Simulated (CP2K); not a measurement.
# C2H7BBrO− (SMILES COC[BH2-]Br): GFN0-xTB

What is the energy change on altering one bond length of C2H7BBrO− at GFN0-xTB? 

The results are computed with CP2K 2026.2.

1 further run of the same task is left out (set aside as unsound or not needed).

## (1) The structure to begin with

The species is C2H7BBrO− (12 atoms), meant as a singlet with charge -1. As SMILES, `COC[BH2-]Br`. Geometry: relaxed at GFN2-xTB. This is one conformer, not always the lowest.

Bond lengths: C1–O2 1.387 Å, O2–C3 1.428 Å, C3–B4 1.639 Å, B4–Br5 2.022 Å, C1–H6 1.092 Å, C1–H7 1.105 Å, C1–H8 1.104 Å, C3–H9 1.110 Å, C3–H10 1.107 Å, B4–H11 1.203 Å, B4–H12 1.211 Å. Some angles: C1–O2–C3 112.9°, O2–C3–B4 113.2°, C3–B4–Br5 109.2°, O2–C1–H6 107.8°, O2–C1–H7 111.7°, O2–C1–H8 111.8°, O2–C3–H9 108.2°, O2–C3–H10 108.3°, B4–C3–H9 109.4°, B4–C3–H10 111.8°.

## (2) The energy at GFN0-xTB

molecule.pdb

```
HETATM    1 C    MOL A   1      -0.701   1.668   0.734  1.00  0.00           C
HETATM    2 O    MOL A   1      -0.592   0.288   0.650  1.00  0.00           O
HETATM    3 C    MOL A   1       0.400  -0.136  -0.285  1.00  0.00           C
HETATM    4 B    MOL A   1       0.534  -1.766  -0.388  1.00  0.00           B
HETATM    5 Br   MOL A   1      -1.035  -2.496  -1.433  1.00  0.00          BR
HETATM    6 H    MOL A   1      -1.490   1.897   1.454  1.00  0.00           H
HETATM    7 H    MOL A   1       0.242   2.133   1.073  1.00  0.00           H
HETATM    8 H    MOL A   1      -0.963   2.118  -0.239  1.00  0.00           H
HETATM    9 H    MOL A   1       1.375   0.295   0.024  1.00  0.00           H
HETATM   10 H    MOL A   1       0.169   0.321  -1.267  1.00  0.00           H
HETATM   11 H    MOL A   1       0.528  -2.289   0.695  1.00  0.00           H
HETATM   12 H    MOL A   1       1.532  -2.033  -1.019  1.00  0.00           H
END
```

run.inp

```
&GLOBAL
   PROJECT run
   RUN_TYPE ENERGY
   PRINT_LEVEL MEDIUM
&END GLOBAL

&FORCE_EVAL
   METHOD Quickstep
   &DFT
      CHARGE -1
      &QS
         METHOD XTB
         EPS_DEFAULT 1.0E-10
         &XTB
            GFN_TYPE 0
            CHECK_ATOMIC_CHARGES F
         &END XTB
      &END QS
      &POISSON
         PERIODIC NONE
         POISSON_SOLVER ANALYTIC
      &END POISSON
      &SCF
         SCF_GUESS ATOMIC
         EPS_SCF 1.0E-06
         MAX_SCF 150
         ADDED_MOS 8
         &DIAGONALIZATION
            ALGORITHM STANDARD
         &END DIAGONALIZATION
         &MIXING
            METHOD DIRECT_P_MIXING
            ALPHA 0.4
         &END MIXING
         &SMEAR ON
            METHOD FERMI_DIRAC
            ELECTRONIC_TEMPERATURE [K] 300
         &END SMEAR
      &END SCF
      &PRINT
         &MOMENTS
            PERIODIC F
            REFERENCE COM
            MAX_MOMENT 1
         &END MOMENTS
         &MO ON
            ENERGIES T
            OCCUPATION_NUMBERS T
            NDIGITS 6
            &EACH
               QS_SCF 0
            &END EACH
            ADD_LAST NUMERIC
         &END MO
         &HIRSHFELD OFF
         &END HIRSHFELD
      &END PRINT
   &END DFT
   &SUBSYS
      &CELL
         ABC 11 12.6 10.9
         PERIODIC NONE
      &END CELL
      &TOPOLOGY
         COORD_FILE_NAME molecule.pdb
         COORD_FILE_FORMAT PDB
         CONN_FILE_FORMAT OFF
         &CENTER_COORDINATES
         &END CENTER_COORDINATES
      &END TOPOLOGY
   &END SUBSYS
&END FORCE_EVAL
```

The run is started by

```
$ OMP_NUM_THREADS=1 cp2k.psmp -i run.inp > run.out 2>&1
```

The program printed:

```text
CP2K| version string:                                       CP2K version 2026.2
[...]
 GLOBAL| Method name                                                        CP2K
[...]
 GLOBAL| Run type                                                         ENERGY
[...]
                             - Atoms:                                         12
[...]
                             - Spherical basis functions:                     39
[...]
 Number of electrons:                                                         32
[...]
  Fermi energy:                                                -0.20914599722842
[...]
 TB_DIPOLE| Moment [Debye]         -1.98913285       2.51652537      -0.00495203
 TB_DIPOLE| Derivative [a.u.]       0.00000000       0.00000000       0.00000000
[...]
 ENERGY| Total FORCE_EVAL ( QS ) energy [hartree]            -17.837336259642115
[...]
```

It took 0.44 s on 1 thread of Arm Neoverse N1, shared host; peak memory 0.14 GiB.

## (3) The distorted shape at the same level

molecule.pdb

```
HETATM    1 C    MOL A   1      -0.690   1.530   0.726  1.00  0.00           C
HETATM    2 O    MOL A   1      -0.592   0.288   0.650  1.00  0.00           O
HETATM    3 C    MOL A   1       0.400  -0.136  -0.285  1.00  0.00           C
HETATM    4 B    MOL A   1       0.534  -1.766  -0.388  1.00  0.00           B
HETATM    5 Br   MOL A   1      -1.035  -2.496  -1.433  1.00  0.00          BR
HETATM    6 H    MOL A   1      -1.479   1.759   1.446  1.00  0.00           H
HETATM    7 H    MOL A   1       0.253   1.994   1.065  1.00  0.00           H
HETATM    8 H    MOL A   1      -0.952   1.980  -0.247  1.00  0.00           H
HETATM    9 H    MOL A   1       1.375   0.295   0.024  1.00  0.00           H
HETATM   10 H    MOL A   1       0.169   0.321  -1.267  1.00  0.00           H
HETATM   11 H    MOL A   1       0.528  -2.289   0.695  1.00  0.00           H
HETATM   12 H    MOL A   1       1.532  -2.033  -1.019  1.00  0.00           H
END
```

job.inp

```
&GLOBAL
  PROJECT_NAME job
  RUN_TYPE ENERGY
  PRINT_LEVEL MEDIUM
&END GLOBAL

&FORCE_EVAL
  METHOD Quickstep
  &DFT
    CHARGE -1
    # Quickstep
    &QS
      METHOD XTB
      EPS_DEFAULT 1.0E-10
      &XTB
        GFN_TYPE 0
        CHECK_ATOMIC_CHARGES F
      &END XTB
    &END QS
    &POISSON
      PERIODIC NONE
      POISSON_SOLVER ANALYTIC
    &END POISSON
    # SCF settings
    &SCF
      SCF_GUESS ATOMIC
      EPS_SCF 1.0E-06
      MAX_SCF 150
      ADDED_MOS 8
      &DIAGONALIZATION
        ALGORITHM STANDARD
      &END DIAGONALIZATION
      &MIXING
        METHOD DIRECT_P_MIXING
        ALPHA 0.4
      &END MIXING
      &SMEAR ON
        METHOD FERMI_DIRAC
        ELECTRONIC_TEMPERATURE [K] 300
      &END SMEAR
    &END SCF
    &PRINT
      &MOMENTS
        PERIODIC F
        REFERENCE COM
        MAX_MOMENT 1
      &END MOMENTS
      &MO ON
        ENERGIES T
        OCCUPATION_NUMBERS T
        NDIGITS 6
        &EACH
          QS_SCF 0
        &END EACH
        ADD_LAST NUMERIC
      &END MO
      &HIRSHFELD OFF
      &END HIRSHFELD
    &END PRINT
  &END DFT
  &SUBSYS
    # box in angstrom
    &CELL
      ABC 11 12.5 10.9
      PERIODIC NONE
    &END CELL
    &TOPOLOGY
      COORD_FILE_NAME molecule.pdb
      COORD_FILE_FORMAT PDB
      CONN_FILE_FORMAT OFF
      &CENTER_COORDINATES
      &END CENTER_COORDINATES
    &END TOPOLOGY
  &END SUBSYS
&END FORCE_EVAL
```

The run is started by

```
$ OMP_NUM_THREADS=1 cp2k.psmp -i job.inp > job.out 2>&1
```

The program printed:

```text
CP2K| version string:                                       CP2K version 2026.2
[...]
 GLOBAL| Method name                                                        CP2K
[...]
 GLOBAL| Run type                                                         ENERGY
[...]
                             - Atoms:                                         12
[...]
                             - Spherical basis functions:                     39
[...]
 Number of electrons:                                                         32
[...]
  Fermi energy:                                                -0.20910110809676
[...]
 TB_DIPOLE| Moment [Debye]         -2.09293390       2.14456211       0.09658621
 TB_DIPOLE| Derivative [a.u.]       0.00000000       0.00000000       0.00000000
[...]
 ENERGY| Total FORCE_EVAL ( QS ) energy [hartree]            -17.816145640233543
[...]
```

Run time: 0.44 s. Hardware: 1 thread of Arm Neoverse N1, shared host; peak memory 0.14 GiB.

## (4) Outcome

At GFN0-xTB:

```
                                                         quantity          value
                                        first shape: total energy   -17.83734 Eh
                                         first shape: HOMO energy      -10.97 eV
                                         first shape: LUMO energy       -4.81 eV
                                       first shape: HOMO–LUMO gap        6.16 eV
                                   first shape: dispersion energy   -9.87 kJ/mol
                                    distorted shape: total energy   -17.81615 Eh
                                     distorted shape: HOMO energy      -10.72 eV
                                     distorted shape: LUMO energy       -4.81 eV
                                   distorted shape: HOMO–LUMO gap        5.91 eV
                               distorted shape: dispersion energy  -10.14 kJ/mol
energy change with the C1–O2 bond shortened from 1.387 to 1.248 Å       0.577 eV
```

**Reading.** With the C1–O2 bond shortened from 1.387 to 1.248 Å the energy rises by 0.58 eV (55.6 kJ/mol). The first shape isn't relaxed at this level, so the change isn't measured from a minimum.
